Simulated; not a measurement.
# BAs: the cost of one run

Computed with an electronic-structure code (DFT PBE, scalar-relativistic, plane waves, PAW, unless a step's input says otherwise).

**1. Starting point**

The structure is trigonal, space group R3m (No. 160). The conventional cell has a = 3.273 Å, b = 3.273 Å, c = 17.577 Å, α = 90.00°, β = 90.00°, γ = 120.00°. B (site symmetry 3m) is surrounded by 4 As at 1.94 to 2.12 Å. B (site symmetry 3m) has 3 As at 1.95 Å in its first shell of neighbours. Around As (site symmetry 3m) lie 3 B at 1.94 Å. As (site symmetry 3m) is surrounded by 4 B at 1.95 to 2.12 Å.

Coordinates:

```cif
data_structure
_symmetry_space_group_name_H-M 'R3m:H'
_symmetry_Int_Tables_number 160
_cell_length_a 3.2728
_cell_length_b 3.2728
_cell_length_c 17.5773
_cell_angle_alpha 90.000
_cell_angle_beta 90.000
_cell_angle_gamma 120.000
_cell_volume 163.05
loop_
_atom_site_label
_atom_site_type_symbol
_atom_site_symmetry_multiplicity
_atom_site_Wyckoff_symbol
_atom_site_fract_x
_atom_site_fract_y
_atom_site_fract_z
_atom_site_occupancy
B1 B 3 a 0.00000 0.00000 0.00123 1
B2 B 3 a 0.33333 0.66667 0.14971 1
As1 As 3 a 0.33333 0.66667 0.31040 1
As2 As 3 a 0.00000 0.00000 0.12199 1
```

The guess is a distorted database cell: BAs type (F-43m) distorted into a subgroup (R3m, No. 160).

**2. Probe: one point on a coarse mesh**

File input.yaml:

```yaml
crystal:
  lattice:
    - [1.63640085, 0.94477647, 5.85908768]
    - [-1.63640085, 0.94477647, 5.85908768]
    - [0.0, -1.88955294, 5.85908768]
  atoms:
    - { symbol: B, position: [0.00123418, 0.00123418, 0.00123418] }
    - { symbol: B, position: [0.48304336, 0.48304336, 0.48304336] }
    - { symbol: As, position: [0.64373337, 0.64373337, 0.64373337] }
    - { symbol: As, position: [0.1219891, 0.1219891, 0.1219891] }
basis:
  ecutwfc: 420
kpoints:
  mp_grid: { grid: [6, 6, 6] }
hamiltonian:
  xc: pbe
scf:
  occupations: { method: gaussian, width: 0.1 }
  lower_state_search: "off"
output:
  forces: true
  stress: true
  eigenvalues: true
```

Started as:

```bash
$ dft run input.yaml --threads 1 --pin off --max-ram 2560MiB --backend cpu --events-out ev --progress --plain --runs-dir out
```

**Question.** How long does this run take on 1 thread of Intel Xeon at 2.50GHz (Skylake/Cascade Lake), shared host, and how much memory does it need?

About 6.4 s, with a peak of 0.36 GiB.
